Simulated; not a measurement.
# WC6O6 in a box: relaxing the atoms

Aim: for WC6O6 in a box, one run (relaxing the atoms).

Computed with an electronic-structure code (DFT PBEsol, scalar-relativistic, plane waves, PAW, unless a step's input says otherwise).

## 1. The system as given

The structure is cubic, space group Pm-3m (No. 221). Conventional cell: a = 15.000 Å, b = 15.000 Å, c = 15.000 Å, α = 90.00°, β = 90.00°, γ = 90.00°. W (site symmetry m-3m) has 6 C at 2.06 Å as nearest neighbours. C (site symmetry 4mm) is surrounded by 1 O at 1.15 Å. O (site symmetry 4mm) has 1 C at 1.15 Å as nearest neighbours.

Structure file:

```xyz
13
Lattice="15.0000 0.0000 0.0000 0.0000 15.0000 0.0000 0.0000 0.0000 15.0000" Properties=species:S:1:pos:R:3 pbc="T T T"
W     7.5000    7.5000    7.5000
C     9.5600    7.5000    7.5000
C     5.4400    7.5000    7.5000
C     7.5000    9.5600    7.5000
C     7.5000    5.4400    7.5000
C     7.5000    7.5000    9.5600
C     7.5000    7.5000    5.4400
O    10.7100    7.5000    7.5000
O     4.2900    7.5000    7.5000
O     7.5000   10.7100    7.5000
O     7.5000    4.2900    7.5000
O     7.5000    7.5000   10.7100
O     7.5000    7.5000    4.2900
```

## 2. Relaxing the atoms: WC6O6 in a box, no spin

Contents of input.yaml:

```yaml
crystal:
  lattice:
    - [15.0, 0.0, 0.0]
    - [0.0, 15.0, 0.0]
    - [0.0, 0.0, 15.0]
  atoms:
    - { symbol: W, position: [0.5, 0.5, 0.5] }
    - { symbol: C, position: [0.63733333, 0.5, 0.5] }
    - { symbol: C, position: [0.36266667, 0.5, 0.5] }
    - { symbol: C, position: [0.5, 0.63733333, 0.5] }
    - { symbol: C, position: [0.5, 0.36266667, 0.5] }
    - { symbol: C, position: [0.5, 0.5, 0.63733333] }
    - { symbol: C, position: [0.5, 0.5, 0.36266667] }
    - { symbol: O, position: [0.714, 0.5, 0.5] }
    - { symbol: O, position: [0.286, 0.5, 0.5] }
    - { symbol: O, position: [0.5, 0.714, 0.5] }
    - { symbol: O, position: [0.5, 0.286, 0.5] }
    - { symbol: O, position: [0.5, 0.5, 0.714] }
    - { symbol: O, position: [0.5, 0.5, 0.286] }
scf:
  occupations: { method: gaussian, width: 0.05 }
output:
  forces: true
  stress: false
  eigenvalues: true
  write_density: true
  write_potential: true
  elf: true
  volumetric_format: npy
hamiltonian:
  xc: pbesol
relax:
  f_tol: 0.01
kpoints:
  mp_grid: { grid: [1, 1, 1] }
```

The run is started by

```
$ dft run input.yaml --threads 8 --pin off --max-ram 24576MiB --backend cpu --events-out ev --progress --plain --runs-dir out
```

What it wrote:

```text
Warning: RAYON_NUM_THREADS=8 ignored (pool sized by the plan → 8); use --threads N
Engine: dft, aarch64-unknown-linux-gnu
Pseudopotentials: kind: paw
Pseudopotential: W, paw, valence charge 14, recommended cutoff 420 eV (normal), W.paw
Pseudopotential: C, paw, valence charge 4, recommended cutoff 420 eV (normal), C.paw
Pseudopotential: O, paw, valence charge 6, recommended cutoff 420 eV (normal), O.paw
Functional definition: PBEsol
  exchange = pbesol_x
  correlation = pbesol_c
Crystal: 13 atoms, lattice volume = 3375.000 Å³
Basis set: ecut = 420 eV, 65867 PW (Γ), exchange–correlation on 216×216×216 points (8 copies of the dense FFT grid, shifted against one another)
Bands: 50, of which v1, the nominal top of the filled ones, is band 37 counted from 1 (36 counted from 0)
Symmetry: 48 space group operations
Space group: Pm-3m (ITA 221), of the structure as read, at distance tolerance 1.5e-4 Å
k-points: 1
Non-local potential: W, projectors of the file, l = 0: 3, l = 1: 2, l = 2: 2, l = 3: 1
Non-local potential: C, projectors of the file, l = 0: 2, l = 1: 2, l = 2: 1
Non-local potential: O, projectors of the file, l = 0: 2, l = 1: 2, l = 2: 1
PAW form: soft (Blöchl's): semilocal exchange-correlation on the pseudo side does not see the compensation charge
PAW frozen core: W, regenerated for the run's functional, and the local potential with it (the file was generated under x = pbe(κ = 0.804, μ = 0.2195149727645171), c = pbe(β = 0.06672455060314922))
PAW frozen core: C, regenerated for the run's functional, and the local potential with it (the file was generated under x = pbe(κ = 0.804, μ = 0.2195149727645171), c = pbe(β = 0.06672455060314922))
PAW frozen core: O, regenerated for the run's functional, and the local potential with it (the file was generated under x = pbe(κ = 0.804, μ = 0.2195149727645171), c = pbe(β = 0.06672455060314922))
PAW one-centre angular grid: W, 590 points (default); XC on 64 Gauss nodes
PAW one-centre angular grid: C, 110 points (default); XC on 64 Gauss nodes
PAW one-centre angular grid: O, 110 points (default); XC on 64 Gauss nodes
Initial density: superposition of atomic densities (neutral atoms: chi_scale 0, normalization atom), corrected by the library's trained network
Initial wavefunctions: pseudopotential atomic-orbital guess
Functional: x = pbesol(κ = 0.804, μ = 0.12345679012345678), c = pbesol(β = 0.046)
SCF iter   1: F=—  HF=-15095.733265 eV  |F-HF|=—  |Δ(HF+E_count)|=         —  Δρ=6.08e-3  dr2=2.95e0  ethr=1.77e-3  ⟨swp⟩=12.0  Hψ=268  notcnv=0
preconditioner: auto → Resta (q_TF=auto, 1.443 Å⁻¹)  ε∞=1.2  [insulator: Δε(μ)=4.071 eV  Ē_g=9.933 eV  σ=0.050 eV  W_gap=1.00  n_scr=170 (ndim 8)  ℏωp=4.7 eV  f_vac=0.891  D(μ)=0.00/eV (n_scr^D=0)  ε∞_Penn≈1.2  vacuum switching on, ρ_ref=7.2e-3 e/Å³]
SCF iter   2: F=—  HF=-15096.214251 eV  |F-HF|=—  |Δ(HF+E_count)|=   4.81e-1  Δρ=8.19e-3  dr2=5.45e0  ethr=1.77e-3  ⟨swp⟩=3.0  Hψ=127  notcnv=0  defer=7
SCF iter   3: F=—  HF=-15095.273652 eV  |F-HF|=—  |Δ(HF+E_count)|=   9.41e-1  Δρ=2.11e-3  dr2=3.19e-1  ethr=1.77e-3  ⟨swp⟩=3.0  Hψ=94  notcnv=0  defer=7
SCF iter   4: F=—  HF=-15095.220876 eV  |F-HF|=—  |Δ(HF+E_count)|=   5.28e-2  Δρ=5.74e-4  dr2=7.93e-3  ethr=4.31e-4  ⟨swp⟩=2.0  Hψ=72  notcnv=0  defer=7
SCF iter   5: F=—  HF=-15095.222656 eV  |F-HF|=—  |Δ(HF+E_count)|=   1.78e-3  Δρ=1.27e-4  dr2=4.37e-4  ethr=1.07e-5  ⟨swp⟩=2.0  Hψ=82  notcnv=0  defer=7
SCF iter   6: F=—  HF=-15095.223168 eV  |F-HF|=—  |Δ(HF+E_count)|=   5.13e-4  Δρ=5.95e-5  dr2=1.91e-4  ethr=5.91e-7  ⟨swp⟩=2.0  Hψ=80  notcnv=0  defer=7
SCF iter   7: F=—  HF=-15095.223178 eV  |F-HF|=—  |Δ(HF+E_count)|=   9.67e-6  Δρ=1.80e-5  dr2=1.74e-5  ethr=2.58e-7  ⟨swp⟩=2.0  Hψ=60  notcnv=0  defer=7
SCF iter   8: F=-15095.223183 eV  HF=-15095.223183 eV  |F-HF|=2.10e-8  |Δ(HF+E_count)|=   5.48e-6  Δρ=3.24e-6  dr2=4.88e-7  ethr=3.38e-9  ⟨swp⟩=25.0  Hψ=486  notcnv=0
SCF 1 converged in 8 iterations: F = -15095.223183 eV  dr2 = 4.88e-7
relax step   1: F+E_penalty+E_count = -15095.22318342 eV  Δ(F+E_penalty+E_count) = +0.000e0 eV  max|allowed force component| = 3.111e-1 eV/Å  Δτ_max = 0.0000 Å  (8 SCF iters, dr2 threshold 2.50e-6 eV, accepted)
Initial density: handed on by an earlier stage of this run
Initial wavefunctions: those handed on with the density
iter 1 solved again at ethr=7.31e-5 eV; its pass at ethr=3.10e-3 eV (dr2=5.41e-2 eV) is discarded
SCF iter   1: F=—  HF=-15095.255126 eV  |F-HF|=—  |Δ(HF+E_count)|=         —  Δρ=1.92e-3  dr2=5.67e-2  ethr=7.31e-5  ⟨swp⟩=1.0  Hψ=175  notcnv=0  defer=7
preconditioner: auto → Resta (q_TF=auto, 1.443 Å⁻¹)  ε∞=1.2  [insulator: Δε(μ)=3.661 eV  Ē_g=10.059 eV  σ=0.050 eV  W_gap=1.00  n_scr=170 (ndim 8)  ℏωp=4.7 eV  f_vac=0.909  D(μ)=0.00/eV (n_scr^D=0)  ε∞_Penn≈1.2  vacuum switching on, ρ_ref=7.3e-3 e/Å³]
SCF iter   2: F=—  HF=-15095.256878 eV  |F-HF|=—  |Δ(HF+E_count)|=   1.75e-3  Δρ=1.25e-3  dr2=7.16e-2  ethr=7.31e-5  ⟨swp⟩=2.0  Hψ=82  notcnv=0  defer=7
SCF iter   3: F=—  HF=-15095.245715 eV  |F-HF|=—  |Δ(HF+E_count)|=   1.12e-2  Δρ=7.69e-4  dr2=8.94e-3  ethr=7.31e-5  ⟨swp⟩=2.0  Hψ=70  notcnv=0  defer=7
SCF iter   4: F=—  HF=-15095.244304 eV  |F-HF|=—  |Δ(HF+E_count)|=   1.41e-3  Δρ=1.74e-4  dr2=5.25e-4  ethr=1.21e-5  ⟨swp⟩=3.0  Hψ=91  notcnv=0  defer=7
SCF iter   5: F=—  HF=-15095.244564 eV  |F-HF|=—  |Δ(HF+E_count)|=   2.60e-4  Δρ=3.70e-5  dr2=2.33e-5  ethr=7.09e-7  ⟨swp⟩=2.0  Hψ=69  notcnv=0  defer=7
SCF iter   6: F=-15095.244566 eV  HF=-15095.244565 eV  |F-HF|=3.11e-7  |Δ(HF+E_count)|=   1.02e-6  Δρ=1.18e-5  dr2=1.36e-6  ethr=8.18e-9  ⟨swp⟩=20.0  Hψ=479  notcnv=0
SCF 2 converged in 6 iterations: F = -15095.244566 eV  dr2 = 1.36e-6
relax step   2: F+E_penalty+E_count = -15095.24456568 eV  Δ(F+E_penalty+E_count) = -2.138e-2 eV  max|allowed force component| = 8.347e-2 eV/Å  Δτ_max = 0.0248 Å  (6 SCF iters, dr2 threshold 6.05e-6 eV, accepted)
SCF iter   1: F=—  HF=-15095.246562 eV  |F-HF|=—  |Δ(HF+E_count)|=         —  Δρ=4.00e-4  dr2=2.50e-3  ethr=3.51e-5  ⟨swp⟩=2.0  Hψ=105  notcnv=0  defer=7
preconditioner: auto → Resta (q_TF=auto, 1.443 Å⁻¹)  ε∞=1.2  [insulator: Δε(μ)=3.605 eV  Ē_g=10.054 eV  σ=0.050 eV  W_gap=1.00  n_scr=170 (ndim 8)  ℏωp=4.7 eV  f_vac=0.909  D(μ)=0.00/eV (n_scr^D=0)  ε∞_Penn≈1.2  vacuum switching on, ρ_ref=7.3e-3 e/Å³]
SCF iter   2: F=—  HF=-15095.246575 eV  |F-HF|=—  |Δ(HF+E_count)|=   1.28e-5  Δρ=2.63e-4  dr2=3.08e-3  ethr=3.38e-6  ⟨swp⟩=2.0  Hψ=85  notcnv=0  defer=7
SCF iter   3: F=—  HF=-15095.246141 eV  |F-HF|=—  |Δ(HF+E_count)|=   4.33e-4  Δρ=1.56e-4  dr2=6.27e-4  ethr=3.38e-6  ⟨swp⟩=2.0  Hψ=64  notcnv=0  defer=7
SCF iter   4: F=—  HF=-15095.246058 eV  |F-HF|=—  |Δ(HF+E_count)|=   8.33e-5  Δρ=4.12e-5  dr2=5.06e-5  ethr=8.47e-7  ⟨swp⟩=2.0  Hψ=60  notcnv=0  defer=7
SCF iter   5: F=—  HF=-15095.246332 eV  |F-HF|=—  |Δ(HF+E_count)|=   2.74e-4  Δρ=1.04e-5  dr2=1.97e-6  ethr=6.84e-8  ⟨swp⟩=2.0  Hψ=69  notcnv=0  defer=7
SCF iter   6: F=-15095.246333 eV  HF=-15095.246333 eV  |F-HF|=2.68e-8  |Δ(HF+E_count)|=   8.81e-8  Δρ=2.52e-6  dr2=5.96e-8  ethr=5.88e-10  ⟨swp⟩=21.0  Hψ=416  notcnv=0
SCF 3 converged in 6 iterations: F = -15095.246333 eV  dr2 = 5.96e-8
relax step   3: F+E_penalty+E_count = -15095.24633255 eV  Δ(F+E_penalty+E_count) = -1.767e-3 eV  max|allowed force component| = 5.274e-4 eV/Å  Δτ_max = 0.0053 Å  (6 SCF iters, dr2 threshold 4.35e-7 eV, accepted)
iter 1 solved again at ethr=7.52e-11 eV; its pass at ethr=3.10e-3 eV (dr2=5.56e-8 eV) is discarded
SCF iter   1: F=—  HF=-15095.246416 eV  |F-HF|=—  |Δ(HF+E_count)|=         —  Δρ=2.47e-6  dr2=5.42e-8  ethr=7.52e-11  ⟨swp⟩=2.0  Hψ=126  notcnv=0
preconditioner: auto → Resta (q_TF=auto, 1.443 Å⁻¹)  ε∞=1.2  [insulator: Δε(μ)=3.612 eV  Ē_g=10.051 eV  σ=0.050 eV  W_gap=1.00  n_scr=170 (ndim 8)  ℏωp=4.7 eV  f_vac=0.909  D(μ)=0.00/eV (n_scr^D=0)  ε∞_Penn≈1.2  vacuum switching on, ρ_ref=7.3e-3 e/Å³]
SCF iter   2: F=-15095.246333 eV  HF=-15095.246333 eV  |F-HF|=1.42e-8  |Δ(HF+E_count)|=   8.31e-5  Δρ=1.51e-6  dr2=3.63e-8  ethr=7.32e-11  ⟨swp⟩=11.0  Hψ=340  notcnv=0
SCF 4 converged in 2 iterations: F = -15095.246333 eV  dr2 = 3.63e-8
relax step   4: F+E_penalty+E_count = -15095.24633254 eV  Δ(F+E_penalty+E_count) = +8.942e-9 eV  max|allowed force component| = 5.261e-4 eV/Å  Δτ_max = 0.0000 Å  (2 SCF iters, accepted)
WARN: The input density's exchange-correlation potential varies sharply where the density is thin. Do not read a vacuum level from v_tot or v_xc, or from such a field of the output density. On a cell that repeats whose density bears no net charge and no dipole along the vacuum's axis use v_es (v_loc + v_h of the components); under efield.dipole_correction with no amplitude use v_es + v_field, which holds any external_charges[].barrier, or the levels of the report's work_function block, which leave it out; under a non-zero efield.amplitude the vacuum is tilted and has no level; on a cell that repeats and bears such a dipole with no correction it is tilted too, and efield.dipole_correction with no amplitude gives each side of its ramp a level where efield: is served; in a cell that repeats whose density bears a net charge (total_charge, or a fill off its count) it is curved and has none; of a slab under crystal.periodic whose density bears no net charge use v_es, which has a level on each side, short of where the two are joined; of another it falls or rises all the way out and has none; of a slab beside external_charges read slab_vacuum_level instead, which it has where they leave it neutral. The grid or the basis barely resolves most such structure, and the values can differ between equally converged runs; as a rule a tighter scf.convergence.dr2_threshold does not remove it. Where the density itself ripples (under the LDA too) a higher basis.ecutwfc lessens it. The files hold the spikes' plane waves up to the density's cutoff. Files: v_tot and the like, and their columns of v_z.tsv (output.write_potential); v_xc and the like, and their columns of v_comp_z.tsv (output.write_potential_components); where files of the output density stand in their place, no point of their own thin density is over the threshold below, and this is of outcome.potential() and, of a run that writes arrays (npy), the arrays of these names. Measured: with its Gaussian average of σ = 0.25 Å subtracted twice, the exchange-correlation potential is over 0.1 eV at 12 of the grid points where the equally averaged density (valence and model cores) is under 1e-3 e/Å³, and 0.109 eV at the most among them, at an averaged density of 2.4e-7 e/Å³. See output.write_potential in the manual, Limitations
SCF converged after 2 iterations
Free energy (F): -15095.246333 eV
Harris-Foulkes:  -15095.246333 eV  (|F-HF|=1.42e-8)
Internal energy: -15095.246333 eV  (E = F + TS)
E sigma→0 (E₀):  -15095.246333 eV
Fermi energy:    -4.265555 eV
--- Per-component energies (eV) ---
  E_band       = -1347.826005
  E_kinetic    = 1991.908606
  E_local      = -20342.497271  (includes V_loc(G=0)·N_el)
  E_nonlocal   = 466.926113
  E_hartree    = 9020.003281
  E_xc         = -965.586446
  E_vxc        = -1123.594833  (∫ρ·V_xc dr)
  E_paw        = -9921.008144  (= ΣΔE_a)
  E_vpaw       = -380.581385  (= ΣTr[D̂ρ^β])
  E_aug_tail   = 0.014660  (compensation charges beyond the density's cutoff)
  E_ewald      = 4654.432746
  E_core_change = 0.560123  (= ΣΔE_core)
  E_smearing   = -0.000000  (= −TS)
  E_closure    = -0.000000  (closes the sum)
  Σ components = -15095.246333   (vs F -15095.246333, Δ=0.00e0)
--- Forces (eV/Å), atoms counted from 1 ---
  atom   1  W      0.00000000     0.00000000    -0.00000000
  atom   2  C     -0.00052607     0.00000000    -0.00000000
  atom   3  C      0.00052607     0.00000000     0.00000000
  atom   4  C     -0.00000000    -0.00052607    -0.00000000
  atom   5  C     -0.00000000     0.00052607    -0.00000000
  atom   6  C     -0.00000000    -0.00000000    -0.00052607
  atom   7  C     -0.00000000    -0.00000000     0.00052607
  atom   8  O      0.00024569     0.00000000    -0.00000000
  atom   9  O     -0.00024569    -0.00000000     0.00000000
  atom  10  O     -0.00000000     0.00024569     0.00000000
  atom  11  O     -0.00000000    -0.00024569     0.00000000
  atom  12  O     -0.00000000    -0.00000000     0.00024569
  atom  13  O     -0.00000000     0.00000000    -0.00024569
  max |Σ_I F_I| component: 1.63e-19 eV/Å
--- Band table (eV) ---
  k-point 0: bands = ["-77.5790", "-42.0460", "-42.0460", "-42.0460", "-28.3396", "-28.3203", "-28.3203", "-28.3203", "-28.3159", "-28.3159", "-14.9148", "-13.8428", "-13.8428", "-13.5645", "-13.5645", "-13.5645", "-12.0423", "-11.5428", "-11.5428", "-11.5428", "-11.4338", "-11.4338", "-11.3123", "-11.3123", "-11.3123", "-11.0958", "-11.0958", "-11.0958", "-10.9500", "-10.9500", "-10.9500", "-9.7145", "-9.7145", "-9.7145", "-6.0713", "-6.0713", "-6.0713", "-2.4598", "-2.4598", "-2.4598", "-1.9290", "-1.9290", "-1.9290", "-0.8184", "-0.8184", "-0.8184", "-0.1255", "0.6136", "0.6136", "0.6136"]
--- Relaxed structure (4 steps of the walk, 4 accepted, 0 SCFs on fresh bases) ---
  F+E_penalty+E_count = -15095.24633254 eV   max|allowed force component| = 5.261e-4 eV/Å
  atoms:
    - { symbol: W, position: [0.5, 0.5, 0.5] }
    - { symbol: C, position: [0.6360698297413804, 0.5, 0.5] }
    - { symbol: C, position: [0.3639301702586196, 0.5, 0.5] }
    - { symbol: C, position: [0.5, 0.6360698297413804, 0.5] }
    - { symbol: C, position: [0.5, 0.3639301702586196, 0.5] }
    - { symbol: C, position: [0.5, 0.5, 0.6360698297413804] }
    - { symbol: C, position: [0.5, 0.5, 0.3639301702586196] }
    - { symbol: O, position: [0.7127021170640855, 0.5, 0.5] }
    - { symbol: O, position: [0.2872978829359144, 0.5, 0.5] }
    - { symbol: O, position: [0.5, 0.7127021170640855, 0.5] }
    - { symbol: O, position: [0.5, 0.2872978829359144, 0.5] }
    - { symbol: O, position: [0.5, 0.5, 0.7127021170640855] }
    - { symbol: O, position: [0.5, 0.5, 0.2872978829359144] }
```

Run time: 21 s. Hardware: 8 threads of Arm Neoverse N1, shared host; peak memory 1.9 GiB.

Relaxation path:

| step | E - E(step 1) (eV/cell) | largest force component (eV/Å) |
| --- | --- | --- |
| 1 | 0.0000 | 0.3111 |
| 2 | -0.0214 | 0.0835 |
| 3 | -0.0231 | 0.0005 |
| 4 | -0.0231 | 0.0005 |

Step 1 is the start.

Density in a lattice plane of the grid's cell (edges 15.00 and 15.00 Å, at 0.500 of the third edge), which holds W and C and O.

Ten even steps from ' ' (0.00 e/Å³) to '@' (7.10 e/Å³):
```
                                                
                                                
                                                
                                                
                        --                      
                      ::@@::                    
                      ..::..                    
                        ::                      
              ..      ..::..      ..            
            --@@==::..==**==..::==@@--          
              ..      ..::..      ..            
                        ::                      
                      ..::..                    
                      ::@@::                    
                        --                      
                                                
                                                
                                                
                                                
                                                
```
Columns run along the first of these edges and rows up along the second, over one cell in 24 and 20 even steps from the bottom left corner. Atoms in the plane (fractional): W at (0.50, 0.50), C at (0.64, 0.50), C at (0.36, 0.50), C at (0.50, 0.64), C at (0.50, 0.36), O at (0.71, 0.50), O at (0.29, 0.50), O at (0.50, 0.71), O at (0.50, 0.29).

ELF in the same plane.

Ten even steps from ' ' (0.00) to '@' (0.93):
```
                                                
                                                
                                                
                    ..--++--..                  
                    ==%%@@%%==                  
                    --%%==%%--                  
                    ::**--**::                  
            ::..  ..--@@@@@@--..  ..::          
          ==%%%%**%%++--==--++%%**%%%%==        
        ..**@@--%%--##**..**##--%%--@@**..      
          ==%%%%**%%++--==--++%%**%%%%==        
            ::..  ..--@@@@@@--..  ..::          
                    ::**--**::                  
                    --%%==%%--                  
                    ==%%@@%%==                  
                    ..--++--..                  
                                                
                                                
                                                
                                                
```
Columns run along the first of these edges and rows up along the second, over one cell in 24 and 20 even steps from the bottom left corner. Atoms in the plane (fractional): W at (0.50, 0.50), C at (0.64, 0.50), C at (0.36, 0.50), C at (0.50, 0.64), C at (0.50, 0.36), O at (0.71, 0.50), O at (0.29, 0.50), O at (0.50, 0.71), O at (0.50, 0.29).

Both are smooth fields of the valence electrons: close to the nuclei they are not physical.

The highest ELF values outside the cores: 0.93 in the shell around C, 0.6 Å from C; 0.90 beside O, off the lines to its neighbours, 0.5 Å from O; 0.81 in the shell around O, 0.6 Å from O.

## 3. Summary of results

```
step  energy (eV)  gap on the mesh (eV)  time
   2   -15095.246                  3.61  21 s
```

These runs have no spin-orbit coupling; with W it would split and shift bands.

These are semilocal Kohn-Sham gaps, which aren't the measured quantity. Such gaps usually fall short of the measured ones.
